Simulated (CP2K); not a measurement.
# PM6 run of C2H6FInS (SMILES CC(F)[S][InH2])

Aim: the energy difference between two shapes of C2H6FInS at PM6, from 2 runs. 

Program for the calculation: CP2K 2026.2.

1 further run of the same task is left out (set aside as unsound or not needed).

## (1) The system as given

C2H6FInS: 11 atoms, total charge 0, spin state singlet. SMILES: `CC(F)[S][InH2]`. Geometry: a GFN2-xTB relaxation, a rough one for these elements and not checked as a minimum. This is one conformer, not always the lowest.

Bond lengths: C1–C2 1.510 Å, C2–F3 1.412 Å, C2–S4 1.822 Å, S4–In5 2.447 Å, C1–H6 1.089 Å, C1–H7 1.086 Å, C1–H8 1.094 Å, C2–H9 1.094 Å, In5–H10 1.717 Å, In5–H11 1.717 Å. Some angles: C1–C2–F3 108.3°, C1–C2–S4 112.7°, F3–C2–S4 108.6°, C2–S4–In5 87.9°, C1–C2–H9 112.9°, F3–C2–H9 105.8°, S4–C2–H9 108.3°, C2–C1–H6 110.1°, C2–C1–H7 109.2°, C2–C1–H8 109.3°.

## (2) Energy and forces at PM6

File molecule.xyz:

```xyz
11

C     -0.949830    -0.934410     0.726550
C      0.056590     0.148430     1.032310
F     -0.365720     1.336860     0.398090
S      1.731440    -0.260170     0.442760
In     1.126710     0.750810    -1.702200
H     -1.932640    -0.647410     1.098870
H     -0.635450    -1.858590     1.203160
H     -0.999830    -1.086280    -0.355200
H      0.116780     0.385360     2.098770
H      2.058390     2.036460    -2.355250
H     -0.206450     0.128930    -2.587880
```

File job.inp:

```
&GLOBAL
 PROJECT job
 RUN_TYPE ENERGY_FORCE
 PRINT_LEVEL MEDIUM
&END GLOBAL

&FORCE_EVAL
 METHOD QUICKSTEP
 &DFT
  &QS
   METHOD PM6
   EPS_DEFAULT 1.0E-10
   &SE
    &COULOMB
     CUTOFF [angstrom] 50
     RC_RANGE [angstrom] 0
    &END COULOMB
    &EXCHANGE
     CUTOFF [angstrom] 50
     RC_RANGE [angstrom] 0
    &END EXCHANGE
   &END SE
  &END QS
  ! no periodic images
  &POISSON
   PERIODIC NONE
   POISSON_SOLVER ANALYTIC
  &END POISSON
  ! SCF settings
  &SCF
   SCF_GUESS ATOMIC
   EPS_SCF 1.0E-06
   MAX_SCF 100
   ADDED_MOS 4
   &DIAGONALIZATION
    ALGORITHM STANDARD
   &END DIAGONALIZATION
   &MIXING
    METHOD DIRECT_P_MIXING
    ALPHA 0.4
   &END MIXING
  &END SCF
  ! extra output
  &PRINT
   &MOMENTS
    PERIODIC F
    REFERENCE COM
    MAX_MOMENT 1
   &END MOMENTS
   &MO ON
    ENERGIES T
    OCCUPATION_NUMBERS T
    NDIGITS 6
    &EACH
     QS_SCF 0
    &END EACH
    ADD_LAST NUMERIC
   &END MO
   &HIRSHFELD OFF
   &END HIRSHFELD
  &END PRINT
 &END DFT
 &SUBSYS
  ! vacuum box
  &CELL
   ABC 16 15.9 16.7
   PERIODIC NONE
  &END CELL
  &TOPOLOGY
   COORD_FILE_NAME molecule.xyz
   COORD_FILE_FORMAT XYZ
   &CENTER_COORDINATES
   &END CENTER_COORDINATES
  &END TOPOLOGY
 &END SUBSYS
 &PRINT
  &FORCES ON
  &END FORCES
 &END PRINT
&END FORCE_EVAL
```

Run with:

```bash
$ OMP_NUM_THREADS=1 cp2k.psmp -i job.inp > job.out 2>&1
```

What it wrote (excerpt; [...] marks lines left out):

```text
CP2K| version string:                                       CP2K version 2026.2
[...]
 GLOBAL| Method name                                                        CP2K
[...]
 GLOBAL| Run type                                                   ENERGY_FORCE
[...]
                             - Atoms:                                         11
[...]
                             - Spherical basis functions:                     31
[...]
 Number of electrons:                                                         30
[...]
     1 P_Mix/Diag. 0.40E+00    0.0     0.82484153       -31.4409152252 -3.14E+01
[...]
    23 DIIS/Diag.  0.15E-06    0.0     0.00000081       -37.6647661806 -9.38E-13
  *** SCF run converged in    23 steps ***
  Core-core repulsion energy [eV]:                           2111.98903184110759
  Core Hamiltonian energy [eV]:                             -1651.40928430514055
  Two-electron integral energy [eV]:                        -2970.98031588862250
  Electronic energy [eV]:                                   -3136.89944224945202
  Total energy [eV]:                                        -1024.91041040834421
  Atomic reference energy [eV]:                              1024.98272915726852
  Heat of formation [kcal/mol]:                                 1.66771010084583
[...]
 SE_DIPOLE| Moment [Debye]          1.44912391       0.05726425       2.02418795
 SE_DIPOLE| Derivative [a.u.]       0.00000000       0.00000000       0.00000000
 ENERGY| Total FORCE_EVAL ( QS ) energy [hartree]            -37.664766180621889
 FORCES| Atomic forces [hartree/bohr]
 FORCES|   Atom     x               y               z               |f|
 FORCES|      1  8.80333152E-03  1.12599827E-02 -3.09326530E-03   1.46237528E-02
 FORCES|      2 -9.35773409E-03  1.34663880E-02  3.45924176E-03   1.67593898E-02
 FORCES|      3  1.42987955E-02 -2.02798645E-02  5.59221504E-03   2.54362208E-02
 FORCES|      4 -4.07561035E-03  3.43916898E-03 -1.22557893E-03   5.47179374E-03
 FORCES|      5  1.78085792E-02 -1.94122215E-02  4.56920298E-02   5.27422167E-02
 FORCES|      6 -6.40202004E-03 -2.75883083E-03  2.93836853E-04   6.97734536E-03
 FORCES|      7 -1.51908095E-03 -8.17517479E-03  1.30818848E-03   8.41738955E-03
 FORCES|      8 -5.24101160E-03 -6.28531633E-03 -2.91312081E-03   8.68675295E-03
 FORCES|      9  1.37863062E-05  4.23717390E-03  9.63626340E-03   1.05266996E-02
 FORCES|     10  4.28504717E-02  5.41658688E-02 -2.42083606E-02   7.31857158E-02
 FORCES|     11 -5.71795073E-02 -2.96571744E-02 -3.45414497E-02   7.30900526E-02
 FORCES| Sum     1.17267307E-15  1.55431223E-15 -2.42861287E-16
 FORCES| Total atomic force                                       1.96214940E-15
[...]
```

Run time: 0.49 s. Hardware: 1 thread of Arm Neoverse N1, shared host; peak memory 0.14 GiB.

## (3) The distorted shape

File molecule.xyz:

```xyz
11

C     -0.864673    -0.844603     0.583338
C      0.162665     0.088671     0.975351
F     -0.428552     1.336571     0.296216
S      1.745054    -0.381704     0.420671
In     1.159205     0.764170    -1.753253
H     -1.816780    -0.697917     1.086940
H     -0.702412    -1.832131     1.248462
H     -1.048989    -1.158793    -0.475724
H      0.147883     0.237408     2.075647
H      2.152717     2.092218    -2.431932
H     -0.121351     0.105740    -2.611733
```

File calc.inp:

```
&GLOBAL
  PROJECT_NAME calc
  RUN_TYPE ENERGY_FORCE
  PRINT_LEVEL MEDIUM
&END GLOBAL

&FORCE_EVAL
  METHOD Quickstep
  &DFT
    &QS
      METHOD PM6
      EPS_DEFAULT 1.0E-10
      &SE
        &COULOMB
          CUTOFF [angstrom] 50
          RC_RANGE [angstrom] 0
        &END COULOMB
        &EXCHANGE
          CUTOFF [angstrom] 50
          RC_RANGE [angstrom] 0
        &END EXCHANGE
      &END SE
    &END QS
    ! no periodic images
    &POISSON
      PERIODIC NONE
      POISSON_SOLVER ANALYTIC
    &END POISSON
    &SCF
      SCF_GUESS ATOMIC
      EPS_SCF 1.0E-06
      MAX_SCF 100
      ADDED_MOS 4
      &DIAGONALIZATION
        ALGORITHM STANDARD
      &END DIAGONALIZATION
      &MIXING
        METHOD DIRECT_P_MIXING
        ALPHA 0.4
      &END MIXING
    &END SCF
    ! extra output
    &PRINT
      &MOMENTS
        PERIODIC F
        REFERENCE COM
        MAX_MOMENT 1
      &END MOMENTS
      &MO ON
        ENERGIES T
        OCCUPATION_NUMBERS T
        NDIGITS 6
        &EACH
          QS_SCF 0
        &END EACH
        ADD_LAST NUMERIC
      &END MO
      &HIRSHFELD OFF
      &END HIRSHFELD
    &END PRINT
  &END DFT
  ! atoms, cell and kinds
  &SUBSYS
    &CELL
      ABC 16 15.9 16.7
      PERIODIC NONE
    &END CELL
    &TOPOLOGY
      COORD_FILE_NAME molecule.xyz
      COORD_FILE_FORMAT XYZ
      &CENTER_COORDINATES
      &END CENTER_COORDINATES
    &END TOPOLOGY
  &END SUBSYS
  ! extra output
  &PRINT
    &FORCES ON
    &END FORCES
  &END PRINT
&END FORCE_EVAL
```

Run with:

```bash
$ OMP_NUM_THREADS=1 cp2k.psmp -i calc.inp > calc.out 2>&1
```

What it wrote (excerpt; [...] marks lines left out):

```text
CP2K| version string:                                       CP2K version 2026.2
[...]
 GLOBAL| Method name                                                        CP2K
[...]
 GLOBAL| Run type                                                   ENERGY_FORCE
[...]
                             - Atoms:                                         11
[...]
                             - Spherical basis functions:                     31
[...]
 Number of electrons:                                                         30
[...]
     1 P_Mix/Diag. 0.40E+00    0.0     0.78224654       -31.5263760647 -3.15E+01
[...]
    24 DIIS/Diag.  0.27E-06    0.0     0.00000072       -37.6289505248 -1.04E-12
  *** SCF run converged in    24 steps ***
  Core-core repulsion energy [eV]:                           2101.64442999695302
  Core Hamiltonian energy [eV]:                             -1654.66228415460955
  Two-electron integral energy [eV]:                        -2941.83592538568337
  Electronic energy [eV]:                                   -3125.58024684745078
  Total energy [eV]:                                        -1023.93581685049821
  Atomic reference energy [eV]:                              1024.98272915726852
  Heat of formation [kcal/mol]:                                24.14237323887443
[...]
 SE_DIPOLE| Moment [Debye]          1.09952143       0.53070256       1.93449219
 SE_DIPOLE| Derivative [a.u.]       0.00000000       0.00000000       0.00000000
 ENERGY| Total FORCE_EVAL ( QS ) energy [hartree]            -37.628950524829783
[...]
```

Run time: 0.51 s. Hardware: 1 thread of Arm Neoverse N1, shared host; peak memory 0.14 GiB.

## (4) Outcome

At PM6:

| quantity | value |
| --- | --- |
| first shape: total energy | -37.66477 Eh |
| first shape: dipole moment | 2.49 D |
| first shape: HOMO energy | -9.03 eV |
| first shape: LUMO energy | 0.21 eV |
| first shape: HOMO–LUMO gap | 9.24 eV |
| first shape: heat of formation at this unrelaxed shape | 1.7 kcal/mol |
| first shape: largest force on an atom | 3.763 eV/Å |
| distorted shape: total energy | -37.62895 Eh |
| distorted shape: dipole moment | 2.29 D |
| distorted shape: HOMO energy | -8.94 eV |
| distorted shape: LUMO energy | 0.11 eV |
| distorted shape: HOMO–LUMO gap | 9.05 eV |
| distorted shape: heat of formation at this unrelaxed shape | 24.1 kcal/mol |
| distorted shape: largest force on an atom | 5.473 eV/Å |
| energy change with the atoms displaced | 0.975 eV |

**Reading.** With the atoms displaced the energy rises by 0.97 eV (94.0 kJ/mol). The first shape isn't relaxed at this level, so the change isn't measured from a minimum. The largest force (first shape) is 3.76 eV/Å: the shape isn't a stationary point for this species at this level.
